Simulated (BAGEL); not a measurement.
# C3H8Si (SMILES CC(C)[SiH]) at HF/3-21G (density fitting with cc-pvqz-jkfit)

Aim: the vertical ionisation energy of C3H8Si at HF/3-21G (density fitting with cc-pvqz-jkfit), from 2 runs. 

Program for the calculation: BAGEL 1.2.2.

4 further runs of the same task are left out: 4 set aside as unsound or not needed.

## 1. The structure to begin with

The species is C3H8Si (12 atoms), meant as a singlet with charge 0. SMILES: `CC(C)[SiH]`. Geometry: relaxed at PBE0-D4/def2-TZVP. This is one conformer, not always the lowest.

Bond lengths: C1–C2 1.513 Å, C2–C3 1.532 Å, C2–Si4 1.900 Å, C1–H5 1.093 Å, C1–H6 1.093 Å, C1–H7 1.096 Å, C2–H8 1.091 Å, C3–H9 1.089 Å, C3–H10 1.146 Å, C3–H11 1.090 Å, Si4–H12 1.529 Å. Some angles: C1–C2–C3 114.4°, C1–C2–Si4 122.7°, C3–C2–Si4 84.0°, C1–C2–H8 111.2°, C3–C2–H8 110.2°, Si4–C2–H8 111.4°, C2–C1–H5 111.1°, C2–C1–H6 110.7°, C2–C1–H7 112.0°, C2–C3–H9 112.0°.

## 2. The energy at HF/3-21G (density fitting with cc-pvqz-jkfit)

calc.json

```json
{ "bagel": [

{
  "title": "molecule",
  "basis": "3-21g",
  "df_basis": "cc-pvqz-jkfit",
  "angstrom": true,
  "geometry": [
    { "atom": "C", "xyz": [      -0.253100,       0.907000,      -1.062800 ] },
    { "atom": "C", "xyz": [       0.097600,      -0.436300,      -0.460200 ] },
    { "atom": "C", "xyz": [       0.789900,      -0.357500,       0.904100 ] },
    { "atom": "Si", "xyz": [      -1.169000,      -1.505700,       0.467600 ] },
    { "atom": "H", "xyz": [      -0.840100,       0.787500,      -1.976500 ] },
    { "atom": "H", "xyz": [      -0.850600,       1.498900,      -0.364400 ] },
    { "atom": "H", "xyz": [       0.640200,       1.486400,      -1.322400 ] },
    { "atom": "H", "xyz": [       0.694200,      -1.034400,      -1.150400 ] },
    { "atom": "H", "xyz": [       0.750400,       0.645900,       1.325000 ] },
    { "atom": "H", "xyz": [       0.284700,      -1.010900,       1.698600 ] },
    { "atom": "H", "xyz": [       1.807500,      -0.747500,       0.908500 ] },
    { "atom": "H", "xyz": [      -1.874800,      -0.288600,       1.067000 ] }
  ]
},

{ "title": "hf" },

{ "title": "print", "file": "orbitals.molden", "orbitals": true }

]}
```

On the command line:

```bash
$ BAGEL_NUM_THREADS=1 BAGEL calc.json > calc.out
```

The log of the run:

```text
* using 1 threads per process

  ===============================================================
  ===============================================================

  *** Geometry ***

  { "atom" : "C", "xyz" : [     -0.478290,      1.713982,     -2.008401 ] },
  { "atom" : "C", "xyz" : [      0.184437,     -0.824488,     -0.869652 ] },
  { "atom" : "C", "xyz" : [      1.492695,     -0.675577,      1.708501 ] },
  { "atom" : "Si", "xyz" : [     -2.209090,     -2.845361,      0.883636 ] },
  { "atom" : "H", "xyz" : [     -1.587559,      1.488159,     -3.735044 ] },
  { "atom" : "H", "xyz" : [     -1.607401,      2.832510,     -0.688616 ] },
  { "atom" : "H", "xyz" : [      1.209803,      2.808889,     -2.498974 ] },
  { "atom" : "H", "xyz" : [      1.311848,     -1.954733,     -2.173941 ] },
  { "atom" : "H", "xyz" : [      1.418050,      1.220574,      2.503887 ] },
  { "atom" : "H", "xyz" : [      0.538005,     -1.910324,      3.209889 ] },
  { "atom" : "H", "xyz" : [      3.415680,     -1.412570,      1.716816 ] },
  { "atom" : "H", "xyz" : [     -3.542859,     -0.545375,      2.016338 ] },

  Number of auxiliary basis functions:      874

  Since a DF basis is specified, we compute 2- and 3-index integrals:
    o Being stored without compression. Storage requirement is 0.022 GB

  Number of basis functions:       56
  Number of electrons      :       40

    * METHOD: MOLECULE                             0.55

  *** RHF ***

  === Nuclear Repulsion ===
   159.9909730786

      * DIIS with orbital gradients will be used.

  === RHF iteration (3-21g) ===
      0       -404.86447741          0.01610022           0.06
      1       -404.92985831          0.00528929           0.06
      2       -404.93877680          0.00188218           0.06
      3       -404.93991174          0.00022769           0.06
      4       -404.93995155          0.00009697           0.06
      5       -404.93996078          0.00002729           0.06
      6       -404.93996166          0.00000927           0.06
      7       -404.93996179          0.00000236           0.06
      8       -404.93996179          0.00000106           0.06
      9       -404.93996180          0.00000040           0.06
     10       -404.93996180          0.00000010           0.06
     11       -404.93996180          0.00000005           0.06
     12       -404.93996180          0.00000001           0.06
     13       -404.93996180          0.00000000           0.06
    * SCF iteration converged.

    * Permanent dipole moment:
           (   -0.493374,    -0.496813,     0.112654) a.u.

    * METHOD: HF                                   0.97

    * METHOD: PRINT                                0.00

  ===============================================================
```

It took 1.8 s on 1 thread of Intel Xeon 6975P-C (Granite Rapids), shared host; peak memory 0.13 GiB.

## 3. The doublet cation

calc.json

```json
{ "bagel" : [

{
  "title" : "molecule",
  "basis" : "3-21g",
  "df_basis" : "cc-pvqz-jkfit",
  "angstrom" : true,
  "geometry" : [
    { "atom" : "C", "xyz" : [      -0.253100,       0.907000,      -1.062800 ] },
    { "atom" : "C", "xyz" : [       0.097600,      -0.436300,      -0.460200 ] },
    { "atom" : "C", "xyz" : [       0.789900,      -0.357500,       0.904100 ] },
    { "atom" : "Si", "xyz" : [      -1.169000,      -1.505700,       0.467600 ] },
    { "atom" : "H", "xyz" : [      -0.840100,       0.787500,      -1.976500 ] },
    { "atom" : "H", "xyz" : [      -0.850600,       1.498900,      -0.364400 ] },
    { "atom" : "H", "xyz" : [       0.640200,       1.486400,      -1.322400 ] },
    { "atom" : "H", "xyz" : [       0.694200,      -1.034400,      -1.150400 ] },
    { "atom" : "H", "xyz" : [       0.750400,       0.645900,       1.325000 ] },
    { "atom" : "H", "xyz" : [       0.284700,      -1.010900,       1.698600 ] },
    { "atom" : "H", "xyz" : [       1.807500,      -0.747500,       0.908500 ] },
    { "atom" : "H", "xyz" : [      -1.874800,      -0.288600,       1.067000 ] }
  ]
},

{ "title" : "uhf", "charge" : 1, "nopen" : 1 },

{ "title" : "print", "file" : "orbitals.molden", "orbitals" : true }

]}
```

On the command line:

```bash
$ BAGEL_NUM_THREADS=1 BAGEL calc.json > calc.out
```

The log of the run:

```text
* using 1 threads per process

  ===============================================================
  ===============================================================

  *** Geometry ***

  { "atom" : "C", "xyz" : [     -0.478290,      1.713982,     -2.008401 ] },
  { "atom" : "C", "xyz" : [      0.184437,     -0.824488,     -0.869652 ] },
  { "atom" : "C", "xyz" : [      1.492695,     -0.675577,      1.708501 ] },
  { "atom" : "Si", "xyz" : [     -2.209090,     -2.845361,      0.883636 ] },
  { "atom" : "H", "xyz" : [     -1.587559,      1.488159,     -3.735044 ] },
  { "atom" : "H", "xyz" : [     -1.607401,      2.832510,     -0.688616 ] },
  { "atom" : "H", "xyz" : [      1.209803,      2.808889,     -2.498974 ] },
  { "atom" : "H", "xyz" : [      1.311848,     -1.954733,     -2.173941 ] },
  { "atom" : "H", "xyz" : [      1.418050,      1.220574,      2.503887 ] },
  { "atom" : "H", "xyz" : [      0.538005,     -1.910324,      3.209889 ] },
  { "atom" : "H", "xyz" : [      3.415680,     -1.412570,      1.716816 ] },
  { "atom" : "H", "xyz" : [     -3.542859,     -0.545375,      2.016338 ] },

  Number of auxiliary basis functions:      874

  Since a DF basis is specified, we compute 2- and 3-index integrals:
    o Being stored without compression. Storage requirement is 0.022 GB

  Number of basis functions:       56
  Number of electrons      :       40

    * METHOD: MOLECULE                             0.55

  *** Open-shell HF ***

  === Nuclear Repulsion ===
   159.9909730786

      * DIIS with orbital gradients will be used.

  === UHF iteration (3-21g) ===
      0       -404.56319739          0.03071922           0.12
      1       -404.65231567          0.01046670           0.12
      2       -404.66258623          0.00540448           0.12
      3       -404.66494872          0.00124916           0.12
      4       -404.66543753          0.00041770           0.12
      5       -404.66550325          0.00019458           0.12
      6       -404.66552549          0.00005589           0.12
      7       -404.66553090          0.00003000           0.12
      8       -404.66553369          0.00001708           0.12
      9       -404.66553481          0.00000955           0.12
     10       -404.66553501          0.00000532           0.13
     11       -404.66553504          0.00000319           0.12
     12       -404.66553507          0.00000183           0.12
     13       -404.66553508          0.00000076           0.12
     14       -404.66553508          0.00000047           0.12
     15       -404.66553509          0.00000028           0.12
     16       -404.66553509          0.00000016           0.12
     17       -404.66553509          0.00000010           0.11
     18       -404.66553509          0.00000007           0.11
     19       -404.66553509          0.00000005           0.12
     20       -404.66553509          0.00000002           0.12
     21       -404.66553509          0.00000001           0.12
     22       -404.66553509          0.00000001           0.12
    * SCF iteration converged.

    * S^2 (UHF) is 0.7570

    * Permanent dipole moment:
           (    0.474100,     1.088633,    -0.484970) a.u.

    * METHOD: UHF                                  2.84

    * METHOD: PRINT                                0.00

  ===============================================================
```

Run time: 3.9 s. Hardware: 1 thread of Intel Xeon 6975P-C (Granite Rapids), shared host; peak memory 0.13 GiB.

## 4. Outcome

At HF/3-21G (density fitting with cc-pvqz-jkfit):

```
                                          quantity          value
                      singlet C3H8Si: total energy  -404.93996 Eh
                     singlet C3H8Si: dipole moment         1.80 D
                       singlet C3H8Si: HOMO energy       -8.38 eV
                       singlet C3H8Si: LUMO energy        2.01 eV
                     singlet C3H8Si: HOMO–LUMO gap       10.38 eV
                      doublet cation: total energy  -404.66554 Eh
                              doublet cation: ⟨S²⟩          0.757
vertical ionisation energy (to the doublet cation)       7.468 eV
```

The vertical ionisation energy comes to 7.47 eV (721 kJ/mol). The negative HOMO energy of the first species, 8.38 eV, lies 0.91 eV above that difference.
